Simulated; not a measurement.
# A two-dimensional sheet of SiCCl₂ of the chair type: a line through a two-coordinate scan

How does the energy of a two-dimensional sheet of SiCCl₂ of the chair type (4 atoms in the cell) vary with thickness: height of Cl3 above Cl4, all heights scaled alike, at lattice constant a of the sheet (both vectors scaled alike) = 3.087 Å?

Program: an electronic-structure code. Level of theory: DFT PBE+D3(BJ), scalar-relativistic, plane waves, PAW. These are calculated values, not measurements.

19 further runs of the same task are left out: 19 set aside as unsound or not needed.

## (1) Starting point

The structure is trigonal, space group P3m1 (No. 156). Conventional cell: a = 3.087 Å, b = 3.087 Å, c = 32.000 Å, α = 90.00°, β = 90.00°, γ = 120.00°. Around C (site symmetry 3m) lie 1 Cl at 1.71 Å and 3 Si at 1.85 Å. Si (site symmetry 3m) is surrounded by 3 C at 1.85 Å and 1 Cl at 1.91 Å. Cl (site symmetry 3m) is surrounded by 1 C at 1.71 Å. Cl (site symmetry 3m) is surrounded by 1 Si at 1.91 Å.

Coordinates:

```xyz
4
Lattice="3.0870 0.0000 0.0000 -1.5435 2.6734 0.0000 0.0000 0.0000 32.0000" Properties=species:S:1:pos:R:3 pbc="T T T"
C     0.0000    1.7823   16.2141
Si    1.5435    0.8911   15.7023
Cl    0.0000    1.7823   17.9260
Cl    1.5435    0.8911   13.7940
```

This is the geometry of the first run shown, built on a cell relaxed beforehand with the same method.

## (2) Plan of the line

Atoms count from 1 in the order of the input.

The lattice constant and the thickness of a sheet are varied, nothing relaxed.

- lattice constant a of the sheet (both vectors scaled alike): 7 values from 3.087 to 3.412 Å
- thickness: height of Cl3 above Cl4, all heights scaled alike: 7 values from 4.132 to 4.707 Å

Nothing else is relaxed. Points are written as (first, second).

## (3) Point (3.087 Å, 4.132 Å)

Along c the cell is not periodic, so the sheet has no images above or below.

input.yaml reads:

```yaml
crystal:
  lattice:
    - [3.087, 0.0, 0.0]
    - [-1.5435, 2.6734204215, 0.0]
    - [0.0, 0.0, 32.0]
  atoms:
    - { symbol: C, position: [0.3333333333, 0.6666666667, 0.5066893529] }
    - { symbol: Si, position: [0.6666666667, 0.3333333333, 0.4906969057] }
    - { symbol: Cl, position: [0.3333333333, 0.6666666667, 0.560187121] }
    - { symbol: Cl, position: [0.6666666667, 0.3333333333, 0.431062121] }
  periodic: [true, true, false]
basis:
  ecutwfc: 420
kpoints:
  mp_grid: { grid: [9, 9, 1] }
hamiltonian:
  xc: pbe
  dispersion: d3bj
scf:
  occupations: { method: gaussian, width: 0.02 }
output:
  forces: true
  stress: true
  eigenvalues: true
```

Command:

```console
dft run input.yaml --threads 1 --pin off --max-ram 3072MiB --backend cpu --events-out ev --progress --plain --runs-dir out
```

What it wrote, cut to the lines that bear on the results:

```text
Warning: RAYON_NUM_THREADS=1 ignored (pool sized by the plan → 1); use --threads N
[...]
Pseudopotentials: kind: paw
Pseudopotential: C, paw, valence charge 4, recommended cutoff 420 eV (normal), C.paw
Pseudopotential: Si, paw, valence charge 4, recommended cutoff 420 eV (normal), Si.paw
Pseudopotential: Cl, paw, valence charge 7, recommended cutoff 420 eV (normal), Cl.paw
Functional definition: PBE
[...]
Crystal: 4 atoms, lattice volume = 264.091 Å³
Basis set: ecut = 420 eV, 5135 PW (Γ), exchange–correlation on 48×48×432 points (8 copies of the dense FFT grid, shifted against one another)
Bands: 15, of which v1, the nominal top of the filled ones, is band 11 counted from 1 (10 counted from 0)
Symmetry: 6 space group operations
Space group: P3m1 (ITA 156), of the structure as read, at distance tolerance 6.4e-5 Å
k-points: 12 of 81 (time reversal used)
[...]
SCF iter   1: F=—  HF=-3046.854408 eV  |F-HF|=—  |Δ(HF+E_count)|=         —  Δρ=2.74e-3  dr2=1.32e-1  ethr=1.77e-3  ⟨swp⟩=15.2  Hψ=2113  notcnv=0
[...]
SCF iter   9: F=-3046.829765 eV  HF=-3046.829765 eV  |F-HF|=3.36e-9  |Δ(HF+E_count)|=   8.49e-8  Δρ=6.90e-7  dr2=1.19e-9  ethr=1.32e-10  ⟨swp⟩=5.7  Hψ=882  notcnv=0
[...]
SCF converged after 9 iterations
an eigenvalue changed by more than its tolerance at an iteration that met the thresholds in force, so the SCF went on 1 time: the last check found none over its tolerance
Free energy (F): -3046.829765 eV
[...]
E sigma→0 (E₀):  -3046.829765 eV
Fermi energy:    -3.706400 eV
[...]
--- Forces (eV/Å), atoms counted from 1 ---
  atom   1  C      0.00000000    -0.00000000    -0.87146020
  atom   2  Si     0.00000000     0.00000000     1.18844309
  atom   3  Cl     0.00000000     0.00000000     3.25617075
  atom   4  Cl     0.00000000    -0.00000000    -3.57312735
[...]
--- 2D stress c σ (N/m, compression-positive) ---
       11.872682       0.000000       0.000000
        0.000000      11.872682       0.000000
        0.000000       0.000000       0.000000
  P = ½ c Tr σ = 11.8727 N/m
--- Band table (eV; the first three rows and the last of 12) ---
  k-point 0: bands = ["-23.6622", "-22.3060", "-18.2022", "-12.9058", "-9.9594", "-8.4644", "-8.4644", "-6.4380", "-6.4380", "-4.7668", "-4.7668", "-2.3787", "-1.3768 (-1.3768°)", "-0.4492", "0.1317"]
[...]
  ° read free of the cell's end (the report's vacuum.weakly_bound_levels)
```

Run time: 12 s. Hardware: 1 thread of Intel Xeon Platinum 8375C at 2.90GHz (Ice Lake), shared host; peak memory 0.45 GiB.

This gives gap on the mesh 2.12 eV; ionisation potential 4.70 eV (top face), 4.83 eV (bottom face); electron affinity 2.58 eV (top face), 2.71 eV (bottom face).

## (4) The run at (3.087 Å, 4.324 Å)

input.yaml reads:

```yaml
crystal:
  lattice:
    - [3.087, 0.0, 0.0]
    - [-1.5435, 2.6734204215, 0.0]
    - [0.0, 0.0, 32.0]
  atoms:
    - { symbol: C, position: [0.3333333333, 0.6666666667, 0.5072034934] }
    - { symbol: Si, position: [0.6666666667, 0.3333333333, 0.4904679315] }
    - { symbol: Cl, position: [0.3333333333, 0.6666666667, 0.563187121] }
    - { symbol: Cl, position: [0.6666666667, 0.3333333333, 0.428062121] }
  periodic: [true, true, false]
basis:
  ecutwfc: 420
kpoints:
  mp_grid: { grid: [9, 9, 1] }
hamiltonian:
  xc: pbe
  dispersion: d3bj
scf:
  occupations: { method: gaussian, width: 0.02 }
output:
  forces: true
  stress: true
  eigenvalues: true
```

Command:

```console
dft run input.yaml --threads 1 --pin off --max-ram 3072MiB --backend cpu --events-out ev --progress --plain --runs-dir out
```

What it wrote, cut to the lines that bear on the results:

```text
Warning: RAYON_NUM_THREADS=1 ignored (pool sized by the plan → 1); use --threads N
[...]
[... 5 set-up lines as earlier in the session ...]
[...]
Crystal: 4 atoms, lattice volume = 264.091 Å³
Basis set: ecut = 420 eV, 5135 PW (Γ), exchange–correlation on 48×48×432 points (8 copies of the dense FFT grid, shifted against one another)
Bands: 15, of which v1, the nominal top of the filled ones, is band 11 counted from 1 (10 counted from 0)
[... 2 set-up lines as earlier in the session ...]
k-points: 12 of 81 (time reversal used)
[...]
SCF converged after 8 iterations
Free energy (F): -3047.217740 eV
[...]
E sigma→0 (E₀):  -3047.217740 eV
Fermi energy:    -3.968496 eV
[...]
--- Forces (eV/Å), atoms counted from 1 ---
  atom   1  C      0.00000000    -0.00000000     0.23410662
  atom   2  Si    -0.00000000     0.00000000    -0.18265354
  atom   3  Cl    -0.00000000     0.00000000     0.83639089
  atom   4  Cl    -0.00000000    -0.00000000    -0.88785413
[...]
--- 2D stress c σ (N/m, compression-positive) ---
       11.876002       0.000000       0.000000
        0.000000      11.876002       0.000000
        0.000000       0.000000       0.000000
  P = ½ c Tr σ = 11.8760 N/m
--- Band table (eV; the first three rows and the last of 12) ---
  k-point 0: bands = ["-23.1808", "-21.9525", "-18.5221", "-12.8284", "-9.9464", "-8.1842", "-8.1842", "-6.1531", "-6.1531", "-4.9742", "-4.9742", "-2.9629", "-1.2426 (-1.2426°)", "-0.4599", "0.0129"]
[...]
  ° read free of the cell's end (the report's vacuum.weakly_bound_levels)
```

Wall time 9.2 s (1 thread of Intel Xeon Platinum 8375C at 2.90GHz (Ice Lake), shared host); peak memory 0.45 GiB.

Read from this run: gap on the mesh 2.01 eV; ionisation potential 4.83 eV (top face), 5.12 eV (bottom face); electron affinity 2.82 eV (top face), 3.11 eV (bottom face).

## (5) The run at (3.087 Å, 4.515 Å)

input.yaml reads:

```yaml
crystal:
  lattice:
    - [3.087, 0.0, 0.0]
    - [-1.5435, 2.6734204215, 0.0]
    - [0.0, 0.0, 32.0]
  atoms:
    - { symbol: C, position: [0.3333333333, 0.6666666667, 0.507714956] }
    - { symbol: Si, position: [0.6666666667, 0.3333333333, 0.4902401499] }
    - { symbol: Cl, position: [0.3333333333, 0.6666666667, 0.566171496] }
    - { symbol: Cl, position: [0.6666666667, 0.3333333333, 0.425077746] }
  periodic: [true, true, false]
basis:
  ecutwfc: 420
kpoints:
  mp_grid: { grid: [9, 9, 1] }
hamiltonian:
  xc: pbe
  dispersion: d3bj
scf:
  occupations: { method: gaussian, width: 0.02 }
output:
  forces: true
  stress: true
  eigenvalues: true
```

Command:

```console
dft run input.yaml --threads 1 --pin off --max-ram 3072MiB --backend cpu --events-out ev --progress --plain --runs-dir out
```

What it wrote, cut to the lines that bear on the results:

```text
Warning: RAYON_NUM_THREADS=1 ignored (pool sized by the plan → 1); use --threads N
[...]
[... 5 set-up lines as earlier in the session ...]
[...]
Crystal: 4 atoms, lattice volume = 264.091 Å³
Basis set: ecut = 420 eV, 5135 PW (Γ), exchange–correlation on 48×48×432 points (8 copies of the dense FFT grid, shifted against one another)
Bands: 15, of which v1, the nominal top of the filled ones, is band 11 counted from 1 (10 counted from 0)
[... 2 set-up lines as earlier in the session ...]
k-points: 12 of 81 (time reversal used)
[...]
SCF converged after 8 iterations
Free energy (F): -3047.218886 eV
[...]
E sigma→0 (E₀):  -3047.218886 eV
Fermi energy:    -4.401250 eV
[...]
--- Forces (eV/Å), atoms counted from 1 ---
  atom   1  C      0.00000000    -0.00000000     0.78845014
  atom   2  Si     0.00000000     0.00000000    -0.88972551
  atom   3  Cl     0.00000000     0.00000000    -0.82485496
  atom   4  Cl     0.00000000    -0.00000000     0.92623451
[...]
--- 2D stress c σ (N/m, compression-positive) ---
       11.922264       0.000000       0.000000
        0.000000      11.922264       0.000000
        0.000000       0.000000       0.000000
  P = ½ c Tr σ = 11.9223 N/m
--- Band table (eV; the first three rows and the last of 12) ---
  k-point 0: bands = ["-22.7796", "-21.6505", "-18.8226", "-12.7545", "-9.9307", "-7.9869", "-7.9869", "-5.9154", "-5.9154", "-5.1385", "-5.1385", "-3.6642", "-1.1131 (-1.1131°)", "-0.5296", "-0.0503"]
[...]
  ° read free of the cell's end (the report's vacuum.weakly_bound_levels)
```

Wall time 8.2 s (1 thread of Intel Xeon Platinum 8375C at 2.90GHz (Ice Lake), shared host); peak memory 0.46 GiB.

This gives gap on the mesh 1.47 eV; ionisation potential 4.93 eV (top face), 5.35 eV (bottom face); electron affinity 3.46 eV (top face), 3.87 eV (bottom face).

## (6) Point (3.087 Å, 4.611 Å)

input.yaml reads:

```yaml
crystal:
  lattice:
    - [3.087, 0.0, 0.0]
    - [-1.5435, 2.6734204215, 0.0]
    - [0.0, 0.0, 32.0]
  atoms:
    - { symbol: C, position: [0.3333333333, 0.6666666667, 0.5079720263] }
    - { symbol: Si, position: [0.6666666667, 0.3333333333, 0.4901256628] }
    - { symbol: Cl, position: [0.3333333333, 0.6666666667, 0.567671496] }
    - { symbol: Cl, position: [0.6666666667, 0.3333333333, 0.423577746] }
  periodic: [true, true, false]
basis:
  ecutwfc: 420
kpoints:
  mp_grid: { grid: [9, 9, 1] }
hamiltonian:
  xc: pbe
  dispersion: d3bj
scf:
  occupations: { method: gaussian, width: 0.02 }
output:
  forces: true
  stress: true
  eigenvalues: true
```

Command:

```console
dft run input.yaml --threads 1 --pin off --max-ram 3072MiB --backend cpu --events-out ev --progress --plain --runs-dir out
```

What it wrote, cut to the lines that bear on the results:

```text
Warning: crystal.periodic: the lattice vector that does not repeat stood 0.000° off the slab's normal, 32.000 Å along it as the deck builds it. The run solves the slab on a vector along the normal, 33.022 Å long, with every atom where it was (on the deck's vector they left 27.39 Å outside [...]
Warning: RAYON_NUM_THREADS=1 ignored (pool sized by the plan → 1); use --threads N
[...]
[... 5 set-up lines as earlier in the session ...]
[...]
Crystal: 4 atoms, lattice volume = 272.526 Å³
Basis set: ecut = 420 eV, 5295 PW (Γ), exchange–correlation on 48×48×450 points (8 copies of the dense FFT grid, shifted against one another)
Bands: 15, of which v1, the nominal top of the filled ones, is band 11 counted from 1 (10 counted from 0)
[... 1 set-up line as earlier in the session ...]
[...]
SCF iter   8: F=-3047.113620 eV  HF=-3047.113620 eV  |F-HF|=1.04e-7  |Δ(HF+E_count)|=   7.97e-7  Δρ=2.72e-6  dr2=1.36e-8  ethr=4.55e-10  ⟨swp⟩=13.2  Hψ=1274  notcnv=0
[...]
SCF converged after 8 iterations
Free energy (F): -3047.113620 eV
[...]
E sigma→0 (E₀):  -3047.113620 eV
Fermi energy:    -4.612714 eV
[...]
--- Forces (eV/Å), atoms counted from 1 ---
  atom   1  C     -0.00000000    -0.00000000     0.91518628
  atom   2  Si     0.00000000     0.00000000    -1.06603789
  atom   3  Cl    -0.00000000     0.00000000    -1.44198897
  atom   4  Cl     0.00000000    -0.00000000     1.59287886
[...]
--- 2D stress c σ (N/m, compression-positive) ---
       11.948195       0.000000       0.000000
        0.000000      11.948195       0.000000
        0.000000       0.000000       0.000000
  P = ½ c Tr σ = 11.9482 N/m
--- Band table (eV; the first three rows and the last of 12) ---
  k-point 0: bands = ["-22.6030", "-21.5172", "-18.9644", "-12.7182", "-9.9215", "-7.9126", "-7.9126", "-5.8129", "-5.8129", "-5.2037", "-5.2037", "-4.0220", "-1.0875 (-1.0875°)", "-0.5733", "-0.0750"]
[...]
  ° read free of the cell's end (the report's vacuum.weakly_bound_levels)
```

Run time: 9.8 s. Hardware: 1 thread of Intel Xeon Platinum 8375C at 2.90GHz (Ice Lake), shared host; peak memory 0.46 GiB.

This gives gap on the mesh 1.18 eV; ionisation potential 4.97 eV (top face), 5.44 eV (bottom face); electron affinity 3.79 eV (top face), 4.26 eV (bottom face).

## (7) Grid point (3.087 Å, 4.707 Å)

input.yaml reads:

```yaml
crystal:
  lattice:
    - [3.087, 0.0, 0.0]
    - [-1.5435, 2.6734204215, 0.0]
    - [0.0, 0.0, 32.0]
  atoms:
    - { symbol: C, position: [0.3333333333, 0.6666666667, 0.5082290965] }
    - { symbol: Si, position: [0.6666666667, 0.3333333333, 0.4900111757] }
    - { symbol: Cl, position: [0.3333333333, 0.6666666667, 0.569171496] }
    - { symbol: Cl, position: [0.6666666667, 0.3333333333, 0.422077746] }
  periodic: [true, true, false]
basis:
  ecutwfc: 420
kpoints:
  mp_grid: { grid: [9, 9, 1] }
hamiltonian:
  xc: pbe
  dispersion: d3bj
scf:
  occupations: { method: gaussian, width: 0.02 }
output:
  forces: true
  stress: true
  eigenvalues: true
```

Command:

```console
dft run input.yaml --threads 1 --pin off --max-ram 3072MiB --backend cpu --events-out ev --progress --plain --runs-dir out
```

What it wrote, cut to the lines that bear on the results:

```text
Warning: crystal.periodic: the lattice vector that does not repeat stood 0.000° off the slab's normal, 32.000 Å along it as the deck builds it. The run solves the slab on a vector along the normal, 33.214 Å long, with every atom where it was (on the deck's vector they left 27.29 Å outside [...]
Warning: RAYON_NUM_THREADS=1 ignored (pool sized by the plan → 1); use --threads N
[...]
[... 5 set-up lines as earlier in the session ...]
[...]
Crystal: 4 atoms, lattice volume = 274.110 Å³
Basis set: ecut = 420 eV, 5343 PW (Γ), exchange–correlation on 48×48×450 points (8 copies of the dense FFT grid, shifted against one another)
Bands: 15, of which v1, the nominal top of the filled ones, is band 11 counted from 1 (10 counted from 0)
[... 1 set-up line as earlier in the session ...]
[...]
SCF iter   8: F=-3046.954082 eV  HF=-3046.954082 eV  |F-HF|=2.98e-7  |Δ(HF+E_count)|=   3.02e-7  Δρ=4.65e-6  dr2=4.70e-8  ethr=4.55e-10  ⟨swp⟩=8.9  Hψ=1359  notcnv=0
[...]
SCF converged after 8 iterations
Free energy (F): -3046.954082 eV
[...]
E sigma→0 (E₀):  -3046.954082 eV
Fermi energy:    -4.815187 eV
[...]
--- Forces (eV/Å), atoms counted from 1 ---
  atom   1  C      0.00000000    -0.00000000     0.96204615
  atom   2  Si     0.00000000     0.00000000    -1.14949603
  atom   3  Cl    -0.00000000     0.00000000    -1.93980902
  atom   4  Cl     0.00000000    -0.00000000     2.12747620
[...]
--- 2D stress c σ (N/m, compression-positive) ---
       11.968419       0.000000       0.000000
        0.000000      11.968419       0.000000
        0.000000       0.000000       0.000000
  P = ½ c Tr σ = 11.9684 N/m
--- Band table (eV; the first three rows and the last of 12) ---
  k-point 0: bands = ["-22.4415", "-21.3964", "-19.0993", "-12.6827", "-9.9116", "-7.8520", "-7.8520", "-5.7222", "-5.7222", "-5.2571", "-5.2571", "-4.3736", "-1.1071 (-1.1071°)", "-0.6000", "-0.0838"]
[...]
  ° read free of the cell's end (the report's vacuum.weakly_bound_levels)
```

It took 8.1 s on 1 thread of Intel Xeon Platinum 8375C at 2.90GHz (Ice Lake), shared host; peak memory 0.47 GiB.

This gives gap on the mesh 0.88 eV; ionisation potential 5.00 eV (top face), 5.52 eV (bottom face); electron affinity 4.11 eV (top face), 4.63 eV (bottom face).

## (8) What came out

```
thickness: height of Cl3 above Cl4, all heights scaled alike (Å)  step  energy (meV/atom)  slope (meV/atom per Å)  band gap on the k-mesh (eV)
                                                           4.132     3                107                    −824                         2.12
                                                           4.228     –                 44                    −496                         2.23
                                                           4.324     4                 10                    −222                         2.01
                                                           4.419     –                  0                       4                         1.75
                                                           4.515     5                 10                     194                         1.47
                                                           4.611     6                 36                     350                         1.18
                                                           4.707     7                 76                     477                         0.88
```

Energies count from the lowest point of the line. Rows without a step come from runs not printed here or follow by symmetry. Slopes come from the forces (and the stress, where the cell changes), not from differences of energies.

What this shows: The lowest point of the line is at 4.419 Å. A fit to energies and slopes at the lowest point and its two neighbours puts the minimum at 4.4171 Å, with a curvature of about 2200 meV/atom per Å². The highest point computed, at 4.132 Å, lies 107 meV/atom above the lowest. This is one cut through a surface in two coordinates; the map's lowest point lies off it.

These are semilocal Kohn-Sham gaps, which aren't the measured quantity. Such gaps usually fall short of the measured ones.
